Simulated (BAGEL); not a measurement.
# CH6B2O (SMILES BCOB): PBE0/cc-pVDZ (density fitting with qzvpp-jkfit)

What is the energy change on altering one bond length of CH6B2O at PBE0/cc-pVDZ (density fitting with qzvpp-jkfit)? 

Program for the calculation: BAGEL 1.2.2.

### Step 1. The structure to begin with

CH6B2O: 10 atoms, total charge 0, spin state singlet. SMILES: `BCOB`. The shape is that of a GFN2-xTB optimisation. This is one conformer, not always the lowest.

Bond lengths: B1–C2 1.569 Å, C2–O3 1.421 Å, O3–B4 1.319 Å, B1–H5 1.167 Å, B1–H6 1.166 Å, C2–H7 1.101 Å, C2–H8 1.099 Å, B4–H9 1.173 Å, B4–H10 1.185 Å. Some angles: B1–C2–O3 116.6°, C2–O3–B4 124.4°, B1–C2–H7 108.0°, B1–C2–H8 110.8°, O3–C2–H7 109.4°, O3–C2–H8 106.2°, C2–B1–H5 117.8°, C2–B1–H6 120.8°, O3–B4–H9 115.4°, O3–B4–H10 122.9°.

### Step 2. A single-point energy at PBE0/cc-pVDZ (density fitting with qzvpp-jkfit)

input.json reads:

```json
{ "bagel": [

{
  "title": "molecule",
  "basis": "cc-pvdz.json",
  "df_basis": "qzvpp-jkfit",
  "angstrom": "true",
  "geometry": [
    { "atom": "B", "xyz": [      -0.714780,      -1.414140,       0.043980 ] },
    { "atom": "C", "xyz": [      -0.610500,       0.028570,      -0.564410 ] },
    { "atom": "O", "xyz": [       0.685350,       0.610680,      -0.600540 ] },
    { "atom": "B", "xyz": [       1.292280,       1.143570,       0.442450 ] },
    { "atom": "H", "xyz": [      -1.758260,      -1.936750,       0.031720 ] },
    { "atom": "H", "xyz": [       0.222690,      -1.940870,       0.495890 ] },
    { "atom": "H", "xyz": [      -1.290830,       0.685870,      -0.000880 ] },
    { "atom": "H", "xyz": [      -0.982530,       0.044050,      -1.598000 ] },
    { "atom": "H", "xyz": [       2.369850,       1.559220,       0.238780 ] },
    { "atom": "H", "xyz": [       0.786720,       1.219780,       1.511010 ] }
  ]
},

{
  "title": "ks",
  "xc_func": "pbe0"
},

{
  "title": "print",
  "file": "orbitals.molden",
  "orbitals": "true"
}

]}
```

The basis set cc-pVDZ is read from a file made from the Basis Set Exchange's data (not shown).

Run with:

```console
$ BAGEL_NUM_THREADS=1 BAGEL input.json > input.out
```

Output:

```text
* using 1 threads per process

  ===============================================================
  ===============================================================

  *** Geometry ***

  { "atom" : "B", "xyz" : [     -1.350738,     -2.672337,      0.083110 ] },
  { "atom" : "C", "xyz" : [     -1.153678,      0.053989,     -1.066580 ] },
  { "atom" : "O", "xyz" : [      1.295124,      1.154018,     -1.134856 ] },
  { "atom" : "B", "xyz" : [      2.442055,      2.161034,      0.836109 ] },
  { "atom" : "H", "xyz" : [     -3.322630,     -3.659927,      0.059942 ] },
  { "atom" : "H", "xyz" : [      0.420823,     -3.667713,      0.937096 ] },
  { "atom" : "H", "xyz" : [     -2.439315,      1.296106,     -0.001663 ] },
  { "atom" : "H", "xyz" : [     -1.856713,      0.083242,     -3.019782 ] },
  { "atom" : "H", "xyz" : [      4.478367,      2.946499,      0.451229 ] },
  { "atom" : "H", "xyz" : [      1.486685,      2.305050,      2.855395 ] },

  Number of auxiliary basis functions:      410

  Since a DF basis is specified, we compute 2- and 3-index integrals:
    o Being stored without compression. Storage requirement is 0.024 GB

  Number of basis functions:       86
  Number of electrons      :       30

    * METHOD: MOLECULE                             0.16

  *** Kohn-Sham DFT ***

    * Removing 18921 points whose weight is below 1.00e-10
    * Grid points: 130139

  === Nuclear Repulsion ===
   102.9602261903

       - DIIS with orbital gradients will be used.

  === KS iteration (pbe0 / cc-pvdz.json) ===
      0       -124.49806989          0.16316831           0.34
      1       -118.71088477          0.13885594           0.32
      2       -130.98084155          0.20808638           0.32
      3       -152.82221940          0.10201610           0.32
      4       -163.09921869          0.06591347           0.33
      5       -166.04684771          0.02623821           0.33
      6       -166.18171242          0.02028974           0.33
      7       -166.41470396          0.00321808           0.33
      8       -166.41950220          0.00139004           0.33
      9       -166.42027811          0.00042216           0.33
     10       -166.42036271          0.00016966           0.33
     11       -166.42037822          0.00001820           0.33
     12       -166.42037838          0.00000456           0.33
     13       -166.42037839          0.00000116           0.32
     14       -166.42037839          0.00000032           0.33
     15       -166.42037839          0.00000017           0.33
     16       -166.42037839          0.00000007           0.32
     17       -166.42037839          0.00000003           0.33
     18       -166.42037839          0.00000001           0.32
    * SCF iteration converged.

    * Permanent dipole moment:
           (    0.678419,     0.194233,     0.099182) a.u.

    * METHOD: KS                                   6.92

    * METHOD: PRINT                                0.01

  ===============================================================
```

Wall time 7.5 s (1 thread of Arm Neoverse V2, shared host); peak memory 0.49 GiB.

### Step 3. The distorted shape

calc.json reads:

```json
{ "bagel": [

{
  "title": "molecule",
  "basis": "cc-pvdz.json",
  "df_basis": "qzvpp-jkfit",
  "angstrom": true,
  "geometry": [
    { "atom": "B", "xyz": [   -0.730422,   -1.630553,    0.135241 ] },
    { "atom": "C", "xyz": [   -0.610500,    0.028570,   -0.564410 ] },
    { "atom": "O", "xyz": [    0.685350,    0.610680,   -0.600540 ] },
    { "atom": "B", "xyz": [    1.292280,    1.143570,    0.442450 ] },
    { "atom": "H", "xyz": [   -1.773902,   -2.153163,    0.122981 ] },
    { "atom": "H", "xyz": [    0.207048,   -2.157283,    0.587151 ] },
    { "atom": "H", "xyz": [   -1.290830,    0.685870,   -0.000880 ] },
    { "atom": "H", "xyz": [   -0.982530,    0.044050,   -1.598000 ] },
    { "atom": "H", "xyz": [    2.369850,    1.559220,    0.238780 ] },
    { "atom": "H", "xyz": [    0.786720,    1.219780,    1.511010 ] }
  ]
},
{ "title": "ks", "xc_func": "pbe0" },
{ "title": "print", "file": "orbitals.molden", "orbitals": true }

]}
```

The basis set cc-pVDZ is read from a file made from the Basis Set Exchange's data (not shown).

Run with:

```console
$ BAGEL_NUM_THREADS=1 BAGEL calc.json > calc.out
```

Output:

```text
* using 1 threads per process

  ===============================================================
  ===============================================================

  *** Geometry ***

  { "atom" : "B", "xyz" : [     -1.380298,     -3.081299,      0.255568 ] },
  { "atom" : "C", "xyz" : [     -1.153678,      0.053989,     -1.066580 ] },
  { "atom" : "O", "xyz" : [      1.295124,      1.154018,     -1.134856 ] },
  { "atom" : "B", "xyz" : [      2.442055,      2.161034,      0.836109 ] },
  { "atom" : "H", "xyz" : [     -3.352189,     -4.068888,      0.232400 ] },
  { "atom" : "H", "xyz" : [      0.391264,     -4.076674,      1.109555 ] },
  { "atom" : "H", "xyz" : [     -2.439315,      1.296106,     -0.001663 ] },
  { "atom" : "H", "xyz" : [     -1.856713,      0.083242,     -3.019782 ] },
  { "atom" : "H", "xyz" : [      4.478367,      2.946499,      0.451229 ] },
  { "atom" : "H", "xyz" : [      1.486685,      2.305050,      2.855395 ] },

  Number of auxiliary basis functions:      410

  Since a DF basis is specified, we compute 2- and 3-index integrals:
    o Being stored without compression. Storage requirement is 0.024 GB

  Number of basis functions:       86
  Number of electrons      :       30

    * METHOD: MOLECULE                             0.16

  *** Kohn-Sham DFT ***

    * Removing 18415 points whose weight is below 1.00e-10
    * Grid points: 130645

  === Nuclear Repulsion ===
   100.0138155857

       - DIIS with orbital gradients will be used.

  === KS iteration (pbe0 / cc-pvdz.json) ===
      0       -123.82298195          0.16342984           0.34
      1       -115.89298996          0.12447826           0.33
      2       -131.07322327          0.20178992           0.33
      3       -150.10850221          0.11075166           0.32
      4       -158.47881386          0.07177759           0.33
      5       -165.49261366          0.04028189           0.32
      6       -166.02418505          0.02508316           0.32
      7       -166.37123259          0.00731331           0.33
      8       -166.39220935          0.00393530           0.33
      9       -166.40022402          0.00123766           0.33
     10       -166.40107423          0.00021869           0.33
     11       -166.40109302          0.00004314           0.33
     12       -166.40109404          0.00001553           0.33
     13       -166.40109417          0.00000298           0.32
     14       -166.40109417          0.00000041           0.33
     15       -166.40109417          0.00000012           0.32
     16       -166.40109417          0.00000005           0.32
     17       -166.40109417          0.00000003           0.32
     18       -166.40109417          0.00000001           0.32
    * SCF iteration converged.

    * Permanent dipole moment:
           (    0.671115,     0.345741,     0.030536) a.u.

    * METHOD: KS                                   6.91

    * METHOD: PRINT                                0.01

  ===============================================================
```

It took 7.5 s on 1 thread of Arm Neoverse V2, shared host; peak memory 0.49 GiB.

### Step 4. What came out

Level: PBE0/cc-pVDZ (density fitting with qzvpp-jkfit).

| quantity | value |
| --- | --- |
| first shape: total energy | -166.42038 Eh |
| first shape: dipole moment | 1.81 D |
| first shape: HOMO energy | -8.26 eV |
| first shape: LUMO energy | -1.67 eV |
| first shape: HOMO–LUMO gap | 6.59 eV |
| distorted shape: total energy | -166.40109 Eh |
| distorted shape: dipole moment | 1.92 D |
| distorted shape: HOMO energy | -8.15 eV |
| distorted shape: LUMO energy | -1.93 eV |
| distorted shape: HOMO–LUMO gap | 6.21 eV |
| energy change with the B1–C2 bond stretched from 1.569 to 1.805 Å | 0.525 eV |

**Reading.** With the B1–C2 bond stretched from 1.569 to 1.805 Å the energy rises by 0.52 eV (12.1 kcal/mol). The first shape isn't relaxed at this level, so the change isn't measured from a minimum.
